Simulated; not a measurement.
# BaCo2P2: the cost of one run

Method: DFT PBE, scalar-relativistic, plane waves, PAW.

Spin polarisation is switched off on purpose; where the compound carries moments, volume, stiffness and gap are then not the real material's.

### 1 The system as given

It takes space group I4/mmm (No. 139, tetragonal). The conventional cell has a = 3.806 Å, b = 3.806 Å, c = 12.412 Å, α = 90.00°, β = 90.00°, γ = 90.00°. Around Ba (site symmetry 4/mmm) lie 8 P at 3.35 Å and 8 Co at 3.64 Å and 4 Ba at 3.81 Å. Co (site symmetry -4m2) has 4 P at 2.20 Å as nearest neighbours. P (site symmetry 4mm) is surrounded by 4 Co at 2.20 Å.

Coordinates:

```xyz
5
Lattice="-1.9028 1.9028 6.2058 1.9028 -1.9028 6.2058 1.9028 1.9028 -6.2058" Properties=species:S:1:pos:R:3 pbc="T T T"
Ba    0.0000    0.0000    0.0000
Co    0.0000    1.9028    3.1029
Co    1.9028    0.0000    3.1029
P     0.0000    0.0000    8.2011
P     0.0000    0.0000    4.2104
```

### 2 Relaxing cell and atoms

input.yaml reads:

```yaml
crystal:
  lattice:
    - [-1.90285, 1.90285, 6.20575]
    - [1.90285, -1.90285, 6.20575]
    - [1.90285, 1.90285, -6.20575]
  atoms:
    - { symbol: Ba, position: [0.0, 0.0, 0.0] }
    - { symbol: Co, position: [0.75, 0.25, 0.5] }
    - { symbol: Co, position: [0.25, 0.75, 0.5] }
    - { symbol: P, position: [0.66077013, 0.66077013, 0.0] }
    - { symbol: P, position: [0.33922987, 0.33922987, 0.0] }
basis:
  ecutwfc: 420
  ecutrho_ratio: 4
kpoints:
  mp_grid: { grid: [14, 14, 14] }
hamiltonian:
  xc: pbe
scf:
  occupations: { method: gaussian, width: 0.05 }
output:
  forces: true
  stress: true
  eigenvalues: true
relax:
  f_tol: 0.01
  max_steps: 60
  cell: { stress_tol: 0.04 }
```

Run with:

```sh
> dft run input.yaml --threads 1 --pin off --max-ram 2560MiB --backend cpu --events-out ev --progress --plain --runs-dir out
```

Q: Estimate wall time and peak memory on 1 thread of Intel Xeon Platinum 8259CL at 2.50GHz (Skylake/Cascade Lake), shared host.

About 7.6 min, with a peak of 0.86 GiB.
